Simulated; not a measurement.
Born–Oppenheimer molecular dynamics of a periodic cell of 39 atoms, Ba8Na3Re4O24 (host Ba2NaReO6, host structure Fm-3m, one Na atom removed). It goes on from the last frame of an earlier run, with new velocities.

Computed with DFT r2SCAN, scalar-relativistic, plane waves, PAW. Settings: accuracy low, cutoff 500 eV, k mesh 1x1x1, fermi-dirac smearing 0.05 eV, no spin polarisation.

- ensemble: NVT, Langevin thermostat
- time step: 1 fs
- steps asked: 130
- set temperature: 800 K
- friction: 0.005 /fs
- seed: 866095

First frame:

```xyz
39
Lattice="8.5897 0.0000 0.0000 0.0000 8.5897 0.0000 0.0000 0.0000 8.5897" Properties=species:S:1:pos:R:3
Na 0.227 0.091 -0.002
Ba 6.421 6.421 6.364
Ba 2.161 2.213 2.175
Re 4.159 4.295 4.227
O 4.179 4.720 6.086
O 4.285 6.177 3.904
O 4.057 2.320 4.425
O 2.274 4.219 4.453
O 4.041 4.257 2.410
O 6.000 4.020 4.356
Na 4.295 4.438 -0.131
Ba 2.184 2.220 6.474
Ba 6.391 6.550 2.128
Re 0.013 0.015 4.115
O 0.002 -0.087 6.044
O 0.211 1.903 4.475
O -0.126 6.808 4.082
O 6.713 0.317 3.904
O 0.205 0.259 2.278
O 1.978 -0.167 3.991
Na 4.479 0.084 4.137
Ba 2.165 6.501 2.189
Ba 6.563 2.152 6.327
Re 0.021 4.460 0.076
O -0.496 4.239 1.849
O 0.082 6.261 0.213
O -0.224 2.579 -0.271
O 6.530 4.574 0.056
O -0.163 4.709 6.790
O 1.807 4.215 0.266
Ba 6.371 2.122 1.871
Ba 2.156 6.506 6.120
Re 4.213 -0.007 -0.013
O 4.217 0.396 1.795
O 4.306 1.986 -0.263
O 4.060 6.778 0.350
O 2.312 0.069 -0.101
O 4.234 -0.394 6.703
O 6.095 0.008 -0.076
```

Problem. What does the run give?

Solution. All steps were run.

```json
{
 "steps done": "130",
 "time covered": "130 fs",
 "mean temperature over the second half": "651 K",
 "spread of the potential energy over the second half": "5.6 meV per atom",
 "mean potential energy of the second half above the start": "31.0 meV per atom"
}
```

The mean temperature of the second half is 19 % below the set value. A run of 0.13 ps of so small a system gives no equilibrium averages. Limits of this set-up: coarse k mesh, odd electron count without spin, low accuracy level.

Problem. What happens to the structure?

Solution. Mean squared displacements from the first frame to the last, about the centre of mass: Na 0.16 Å², Ba 0.09 Å², Re 0.05 Å², O 0.21 Å². The details hang on the random start.

Problem. How do temperature and energy run in time?

Solution. 
```csv
time (fs),T (K),potential energy less start (eV)
0.0,779,0.000
6.0,707,0.366
12.0,650,0.705
18.0,651,0.778
24.0,600,0.713
30.0,605,0.569
36.0,654,0.530
42.0,635,0.661
48.0,566,0.945
54.0,579,1.004
60.0,657,0.755
66.0,659,0.795
72.0,596,1.213
78.0,619,1.344
84.0,666,1.187
90.0,702,1.190
96.0,628,1.600
102.0,607,1.598
108.0,725,1.026
114.0,673,0.984
120.0,651,1.129
126.0,675,1.096
```

The run took 31 min on 4 threads of Arm Neoverse V1, with other jobs on the host, peak memory 1.3 GiB.
